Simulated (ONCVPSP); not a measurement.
# Selenium: generating and testing an ONCV potential

Do these settings give a usable potential? It is generated, then checked for transferability, scattering, ghosts and hardness.

Method: ONCVPSP 4.0.1.1 (patched build), PBE, scalar-relativistic.

**1. Starting point**

Typed settings, in words:

- element: selenium (Se, Z = 34)
- type: optimised norm-conserving Vanderbilt (ONCV)
- frozen core: [Ar] 3d10
- valence charge: 6
- reference configuration: 4s2 4p2.5 (charge +1.5)
- partial waves: 4s: rc 1.60 bohr, ncon 3, nbas 7, qcut 3.7 1/bohr, 2 projectors, debl 2 Ha; 4p: rc 1.65 bohr, ncon 3, nbas 7, qcut 5.1 1/bohr, 2 projectors, debl 2.1 Ha; d scattering state at 0.09 Ha: rc 1.40 bohr, ncon 4, nbas 7, qcut 6.7 1/bohr, 2 projectors, debl 1.2 Ha
- local potential: polynomial inside 1.15 bohr (lpopt 1, dvloc0 2 Ha)
- core correction: polynomial model core, fcfact 0.55

An earlier all-electron run gives the scale for the radii.

All-electron outer shells of the reference configuration (PBE, scalar-relativistic, ld1.x):

| shell | level (eV) | outermost node (bohr) | outermost maximum (bohr) |
| --- | --- | --- | --- |
| 3p | -169.41 | 0.21 | 0.50 |
| 3d | -69.52 | – | 0.45 |
| 4s | -32.12 | 0.70 | 1.49 |
| 4p | -20.31 | 0.74 | 1.73 |

**2. Generating the potential**

Contents of Se.dat:

```
# ATOM AND REFERENCE CONFIGURATION
# atsym  z   nc   nv     iexc    psfile
  Se 34.00    6    2        4      upf
#
#   n    l    f
    1    0    2.00
    2    0    2.00
    2    1    6.00
    3    0    2.00
    3    1    6.00
    3    2   10.00
    4    0    2.00
    4    1    2.50
#
# PSEUDOPOTENTIAL AND OPTIMIZATION
# lmax
    2
#
#   l,   rc,      ep,       ncon, nbas, qcut
    0    1.60    0.00    3    7    3.70
    1    1.65    0.00    3    7    5.10
    2    1.40    0.09    4    7    6.70
#
# LOCAL POTENTIAL
# lloc, lpopt,  rc(5),   dvloc0
    4    1    1.15    2.00
#
# VANDERBILT-KLEINMAN-BYLANDER PROJECTORs
# l, nproj, debl
    0    2    2.00
    1    2    2.10
    2    2    1.20
#
# MODEL CORE CHARGE
# icmod, fcfact, rcfact
    1    0.55    0.00
#
# LOG DERIVATIVE ANALYSIS
# epsh1, epsh2, depsh
   -3.00    5.00    0.02
#
# OUTPUT GRID
# rlmax, drl
    6.00    0.01
#
# TEST CONFIGURATIONS
# ncnf
    4
# nvcnf
#   n    l    f
    2
    4    0    2.00
    4    1    4.00
#
    2
    4    0    2.00
    4    1    3.00
#
    2
    4    0    2.00
    4    1    2.00
#
    2
    4    0    1.00
    4    1    5.00
#
```

On the command line:

```bash
$ oncvpsp.x < Se.dat > Se.out
```

What the program wrote to Se.out (without the consistency checks and plot data):

```text
ONCVPSP  (Optimized Norm-Conservinng Vanderbilt PSeudopotential)
scalar-relativistic version 4.0.1.1, modified

#   n    l    f        energy (Ha)
    1    0    2.00    -4.6016839E+02
    2    0    2.00    -5.9670677E+01
    2    1    6.00    -5.2557288E+01
    3    0    2.00    -8.4502852E+00
    3    1    6.00    -6.2256057E+00
    3    2   10.00    -2.5548113E+00
    4    0    2.00    -1.1803314E+00
    4    1    2.50    -7.4637340E-01

Reference configufation results
  iterations    20
  all-electron total energy (Ha)   -2.42923725D+03

Begin loop to  construct optimized pseudo wave functions
and semi-local pseudopoentials for all angular momenta

   Wellstate for l =  0  n =  6
     eigenvalue =   0.8197
     asymptotic potential =   1.3197
     half-point radius =  4.2848

Calculating optimized projector #   1

 for l=   0

    Fraction of norm inside rc  0.465592
    Optimizing pswf for qcut=   3.71 a_B^-1,  ecut=   6.88 Ha
    Residual kinetic energy error=  8.07D-03 Ha

    Energy error per electron        Cutoff
         Ha          eV             Ha
         0.01000     0.27211        6.60
         0.00100     0.02721       41.29
         0.00010     0.00272       71.16

Calculating optimized projector #   2

 for l=   0

    Fraction of norm inside rc  0.071716
    Optimizing pswf for qcut=   3.71 a_B^-1,  ecut=   6.88 Ha
    Residual kinetic energy error=  9.11D-03 Ha

    Energy error per electron        Cutoff
         Ha          eV             Ha
         0.01000     0.27211        6.72
         0.00100     0.02721       16.01
         0.00010     0.00272       39.76
         0.00001     0.00027       81.33

   Wellstate for l =  1  n =  6
     eigenvalue =   1.3536
     asymptotic potential =   1.8536
     half-point radius =  3.9218

Calculating optimized projector #   1

 for l=   1

    Fraction of norm inside rc  0.325955
    Optimizing pswf for qcut=   5.10 a_B^-1,  ecut=  12.99 Ha
    Residual kinetic energy error=  1.88D-04 Ha

    Energy error per electron        Cutoff
         Ha          eV             Ha
         0.01000     0.27211        3.56
         0.00100     0.02721       10.34
         0.00010     0.00272       18.03
         0.00001     0.00027       57.77

Calculating optimized projector #   2

 for l=   1

    Fraction of norm inside rc  0.088468
    Optimizing pswf for qcut=   5.10 a_B^-1,  ecut=  12.99 Ha
    Residual kinetic energy error=  4.24D-04 Ha

    Energy error per electron        Cutoff
         Ha          eV             Ha
         0.01000     0.27211        5.53
         0.00100     0.02721       11.50
         0.00010     0.00272       21.97
         0.00001     0.00027       78.84

   Wellstate for l =  2  n =  5
     eigenvalue =   0.0900
     asymptotic potential =   0.5900
     half-point radius =  8.0719

   Wellstate for l =  2  n =  5
     eigenvalue =   1.2900
     asymptotic potential =   1.7900
     half-point radius =  3.0759

Calculating optimized projector #   1

 for l=   2

    Fraction of norm inside rc  0.030313
    Optimizing pswf for qcut=   6.71 a_B^-1,  ecut=  22.48 Ha
    Residual kinetic energy error=  4.74D-03 Ha

    Energy error per electron        Cutoff
         Ha          eV             Ha
         0.01000     0.27211       18.15
         0.00100     0.02721       68.34
         0.00010     0.00272       88.03
         0.00001     0.00027      121.78

Calculating optimized projector #   2

 for l=   2

    Fraction of norm inside rc  0.096729
    Optimizing pswf for qcut=   6.71 a_B^-1,  ecut=  22.48 Ha
    Residual kinetic energy error=  2.07D-02 Ha

    Energy error per electron        Cutoff
         Ha          eV             Ha
         0.01000     0.27211       39.00
         0.00100     0.02721      112.52
         0.00010     0.00272      130.30
         0.00001     0.00027      197.94

Construct Vanderbilt / Kleinmman-Bylander projectors

B matrix Hermiticity error, ll=   0
   1   2   -1.2718E-04

  Orthonormal projector coefficients  8.2242E+00  1.9939E+00

B matrix Hermiticity error, ll=   1
   1   2   -1.1959E-04

  Orthonormal projector coefficients  4.8762E+00  6.3419E-01

B matrix Hermiticity error, ll=   2
   1   2   -3.2350E-05

  Orthonormal projector coefficients -2.4312E+01  4.2891E+00

Model core correction analysis
  based on d2Exc/dn_idn_j

d2excae - all-electron derivatives

   -2.021070D-02   -1.243314D-02
   -1.387838D-02   -8.779839D-03

d2excps - pseudofunction derivatives with no core correction

   -2.980855D-02   -1.727779D-02
   -1.892396D-02   -1.160480D-02

rms 2nd derivative error    6.103844E-03

Polynomial model core charge

d2excps - pseudofunction derivatives with core correction

   -1.961776D-02   -1.247318D-02
   -1.391778D-02   -8.971116D-03

rms 2nd derivative error    3.127764E-04

Pseudoatom total energy   -8.698130

Diagnostic tests using Vanderbilt-Kleinman-Bylander pseudopotentials
  1 or more projectors used as specified by nproj input data

   l    rcore       rmatch      e in        delta e   norm test  slope test

   0   1.6031557   1.6518310  -1.1803314   0.0001201   1.0000796   1.0007304
   0   1.6031557   1.6518310   0.8196686   0.0001017   1.0003303   1.0003303

   1   1.6518310   1.7019841  -0.7463734   0.0000228   1.0000470   0.9980214
   1   1.6518310   1.7019841   1.3536266   0.0000853   1.0002712   1.0002712

   2   1.4054653   1.4481383   0.0900000   0.0000351   1.0003169   1.0003169
run_diag: lschvkbbe ERROR   2   3   2  60  1.28999999E+00  1.11099999E+00
   2   1.4054653   1.4481383   1.2900000  -0.1790000   0.5176271   0.2121738

 Testing for bound ghosts
   n   l    E NL Schr. Eq   E Basis Diag.   E Cutoff

   1   0       -1.180211       -1.178849     72.77

   2   1       -0.746351       -0.740062     80.85

       2                       -1.978049    128.89  WARNING - GHOST(-)
   3   2       -0.253231       -0.085677    128.89

 Testing for highly-localized positive-energy ghosts
       l    <radius>/rc     E Basis Diag.   E Cutoff

       0        0.505951        4.371410     72.77  WARNING - GHOST(+)

Test configuration 0

   n   l     f        eae           eps        diff
   1   0  2.0000 -460.16839267
   2   0  2.0000  -59.67067731
   2   1  6.0000  -52.55728808
   3   0  2.0000   -8.45028521
   3   1  6.0000   -6.22560570
   3   2 10.0000   -2.55481127
   4   0  2.0000   -1.18033136   -1.18021121    1.20D-04
   4   1  2.5000   -0.74637340   -0.74635062    2.28D-05

    Total energies and differences
      AE_ref= -2.42923725D+03  AE_tst= -2.42923725D+03  dif=  0.00D+00
      PS_ref= -8.69812954D+00  PS_tst= -8.69812954D+00  dif= -7.11D-15
      PSP excitation error=  7.11D-15

Test configuration 1

   n   l     f        eae           eps        diff
   1   0  2.0000 -459.55540933
   2   0  2.0000  -59.06346228
   2   1  6.0000  -51.94933099
   3   0  2.0000   -7.84646070
   3   1  6.0000   -5.62191104
   3   2 10.0000   -1.95230395
   4   0  2.0000   -0.63530042   -0.63477380    5.27D-04
   4   1  4.0000   -0.23929200   -0.23915858    1.33D-04

    Total energies and differences
      AE_ref= -2.42923725D+03  AE_tst= -2.42996348D+03  dif= -7.26D-01
      PS_ref= -8.69812954D+00  PS_tst= -9.42427483D+00  dif= -7.26D-01
      PSP excitation error= -8.38D-05

Test configuration 2

   n   l     f        eae           eps        diff
   1   0  2.0000 -459.94626711
   2   0  2.0000  -59.45124352
   2   1  6.0000  -52.33751397
   3   0  2.0000   -8.23244357
   3   1  6.0000   -6.00783338
   3   2 10.0000   -2.33760164
   4   0  2.0000   -0.98705246   -0.98665410    3.98D-04
   4   1  3.0000   -0.56618812   -0.56605103    1.37D-04

    Total energies and differences
      AE_ref= -2.42923725D+03  AE_tst= -2.42956493D+03  dif= -3.28D-01
      PS_ref= -8.69812954D+00  PS_tst= -9.02581596D+00  dif= -3.28D-01
      PSP excitation error=  7.04D-06

Test configuration 3

   n   l     f        eae           eps        diff
   1   0  2.0000 -460.40626776
   2   0  2.0000  -59.90500246
   2   1  6.0000  -52.79205652
   3   0  2.0000   -8.68249154
   3   1  6.0000   -6.45771085
   3   2 10.0000   -2.78616712
   4   0  2.0000   -1.38307407   -1.38343760   -3.64D-04
   4   1  2.0000   -0.93578866   -0.93600548   -2.17D-04

    Total energies and differences
      AE_ref= -2.42923725D+03  AE_tst= -2.42881713D+03  dif=  4.20D-01
      PS_ref= -8.69812954D+00  PS_tst= -8.27790753D+00  dif=  4.20D-01
      PSP excitation error= -1.08D-04

Test configuration 4

   n   l     f        eae           eps        diff
   1   0  2.0000 -459.61634800
   2   0  2.0000  -59.12268290
   2   1  6.0000  -52.00836200
   3   0  2.0000   -7.90656837
   3   1  6.0000   -5.68171960
   3   2 10.0000   -2.01078580
   4   0  1.0000   -0.66564782   -0.66643005   -7.82D-04
   4   1  5.0000   -0.26193158   -0.26187178    5.98D-05

    Total energies and differences
      AE_ref= -2.42923725D+03  AE_tst= -2.42956359D+03  dif= -3.26D-01
      PS_ref= -8.69812954D+00  PS_tst= -9.02414186D+00  dif= -3.26D-01
      PSP excitation error= -3.26D-04
```

It took 3.7 s on 1 thread of Neoverse-V1, shared host.

All-electron and pseudo partial waves u(r) = r·R(r), from the program's wave files:

```
r (bohr)    4s AE   4s PS    4p AE   4p PS
   0.082   0.1439  0.0341   0.2038  0.0033
   0.165   0.2217  0.0687   0.1189  0.0132
   0.248  -0.0613  0.1043  -0.1115  0.0297
   0.330  -0.3155  0.1420  -0.2833  0.0525
   0.413  -0.4198  0.1846  -0.3492  0.0824
   0.495  -0.3844  0.2326  -0.3237  0.1186
   0.578  -0.2572  0.2875  -0.2373  0.1620
   0.660  -0.0874  0.3466  -0.1197  0.2112
   0.742   0.0942  0.4083   0.0101  0.2657
   0.825   0.2697  0.4710   0.1411  0.3249
   0.908   0.4257  0.5326   0.2640  0.3864
   0.990   0.5555  0.5919   0.3730  0.4476
   1.072   0.6599  0.6501   0.4680  0.5077
   1.155   0.7407  0.7078   0.5493  0.5657
   1.238   0.7987  0.7623   0.6161  0.6195
   1.320   0.8363  0.8089   0.6687  0.6667
   1.402   0.8570  0.8428   0.7091  0.7063
   1.485   0.8634  0.8595   0.7386  0.7372
   1.568   0.8576  0.8574   0.7580  0.7576
   1.650   0.8423  0.8422   0.7683  0.7683
   1.733   0.8189  0.8189   0.7710  0.7709
   1.815   0.7900  0.7899   0.7670  0.7669
   1.898   0.7562  0.7562   0.7573  0.7573
   1.980   0.7199  0.7199   0.7432  0.7431
   2.062   0.6816  0.6816   0.7252  0.7252
   2.145   0.6418  0.6418   0.7040  0.7040
```

Densities times 4π (e/bohr³); a dash where the program caps the true core:

| r (bohr) | pseudo valence | true core | model core |
| --- | --- | --- | --- |
| 0.082 | 0.3488 | – | 23.5 |
| 0.248 | 0.3896 | – | 23.14 |
| 0.413 | 0.4991 | – | 21.44 |
| 0.578 | 0.6912 | – | 17.89 |
| 0.742 | 0.9261 | – | 13 |
| 0.908 | 1.141 | 12.05 | 7.894 |
| 1.072 | 1.296 | 4.373 | 3.935 |
| 1.238 | 1.384 | 1.614 | 1.607 |
| 1.402 | 1.357 | 0.6256 | 0.6256 |
| 1.568 | 1.182 | 0.2483 | 0.2483 |
| 1.733 | 0.9413 | 0.1018 | 0.1018 |
| 1.898 | 0.7155 | 0.04278 | 0.04278 |
| 2.062 | 0.5278 | 0.01837 | 0.01837 |

**3. Transferability, from the output's test configurations**

Excitation and ionisation energies from 4s2 4p2.5, with the error of the potential.

| valence configuration | charge | ΔE all-electron (eV) | error AE − PS (meV) |
| --- | --- | --- | --- |
| 4s2 4p4 | 0 | -19.762 | -2.3 |
| 4s2 4p3 | +1 | -8.917 | +0.2 |
| 4s2 4p2 | +2 | 11.432 | -2.9 |
| 4s1 4p5 | 0 | -8.880 | -8.9 |

**4. Scattering by logarithmic derivatives**

Taken from the files of the generation run. The phase is arctan(r·R′/R) of the radial function R, unwrapped, with energies in Ha. A pole is an energy at which the radial function vanishes at the test radius. The pseudo phase is shifted by a multiple of π to meet the all-electron one at the reference energy. Levels narrower than the energy grid can be missing from the poles. The last column is the largest difference on the grid between −0.5 and +0.5 Ha.

| channel | radius (bohr) | reference (Ha) | poles AE | poles PS | window around the reference with phases within 0.05 rad (Ha) | largest difference near zero (rad) |
| --- | --- | --- | --- | --- | --- | --- |
| s | 1.62 | -1.18 | 1.42 | 1.41, 4.50 | below 3.6 | 0.000 |
| p | 1.67 | -0.75 | 2.07 | 2.07 | below 4.4 | 0.000 |
| d | 1.42 | 0.09 | -2.36 | -1.86 | above -1.4 | 0.001 |

Phases (rad) along the scan:

| E (Ha) | d AE | d PS | p AE | p PS |
| --- | --- | --- | --- | --- |
| -2.98 | 0.462 | 1.096 | 1.097 | 1.093 |
| -2.54 | -1.336 | 0.926 | 0.992 | 0.989 |
| -2.10 | -1.730 | -0.586 | 0.817 | 0.815 |
| -1.66 | -1.875 | -1.773 | 0.493 | 0.491 |
| -1.22 | -1.987 | -1.963 | -0.080 | -0.080 |
| -0.78 | -2.110 | -2.104 | -0.688 | -0.688 |
| -0.34 | -2.276 | -2.275 | -1.053 | -1.053 |
| 0.10 | -2.530 | -2.530 | -1.250 | -1.250 |
| 0.54 | -2.924 | -2.923 | -1.367 | -1.367 |
| 0.98 | -3.422 | -3.422 | -1.446 | -1.446 |
| 1.42 | -3.844 | -3.844 | -1.504 | -1.504 |
| 1.86 | -4.118 | -4.117 | -1.550 | -1.551 |
| 2.30 | -4.288 | -4.285 | -1.591 | -1.592 |
| 2.74 | -4.400 | -4.396 | -1.630 | -1.631 |
| 3.18 | -4.479 | -4.472 | -1.669 | -1.673 |
| 3.62 | -4.537 | -4.529 | -1.714 | -1.723 |
| 4.06 | -4.584 | -4.572 | -1.767 | -1.792 |
| 4.50 | -4.622 | -4.606 | -1.841 | -1.905 |
| 4.94 | -4.654 | -4.635 | -1.955 | -2.165 |

**5. Plane-wave cutoff and ghosts**

Read off the output, the cutoffs (Ha) at which the residual kinetic energy of the hardest occupied pseudo-wave falls to 1 and 0.1 mHa per electron: 41 Ha and 71 Ha.

The program's own ghost test: GHOST(-) flagged for d at -53.8 eV; GHOST(+) flagged for s at 119.0 eV.

Cutoff (Ha) at which the first wave of each channel reaches a given error (Ha per electron):

| error | s | p | d |
| --- | --- | --- | --- |
| 1.0e-02 | 6.6 | 3.6 | 18.1 |
| 3.2e-03 | 13.5 | 8.1 | 25.9 |
| 1.0e-03 | 41.3 | 10.3 | 68.3 |
| 3.2e-04 | 51.7 | 12.1 | 80.6 |
| 1.0e-04 | 71.2 | 18.0 | 88.0 |
| 3.2e-05 | 98.4 | 39.2 | 96.3 |

**6. Outcome**

| quantity | value |
| --- | --- |
| cutoffs for 1 and 0.1 mHa per electron, occupied waves | 41 Ha and 71 Ha |
| bound ghosts | d at -53.83 eV |
| GHOST(+) flags | s at 119 eV |
| largest test error (AE − PS) | -8.9 meV, for 4s1 4p5 |
| largest phase difference near zero energy, channels read | 0.001 rad |
| rms error of d²Exc/dn², without and with the model core | 6.10 and 0.31 mHa |

What this shows: It has a bound ghost (d), a state that the atom doesn't have, and that rules the file out. The worst unpolarised test, 4s1 4p5, is off by 8.9 meV on 8.9 eV; by total energies transferability rates as good. Atomic tests can pass in spite of a ghost, since they solve only for the levels asked. It counts as hard, with 41 Ha needed at the looser tolerance. At the looser tolerance the 4s wave is the slowest; 4p needs 10 Ha. That counts occupied waves only; other projectors can need more. Near zero energy the phases of the channels with partial waves agree within 0.001 rad. The program also flags highly localised states, GHOST(+) (s). All of this concerns the isolated atom, not yet a solid.
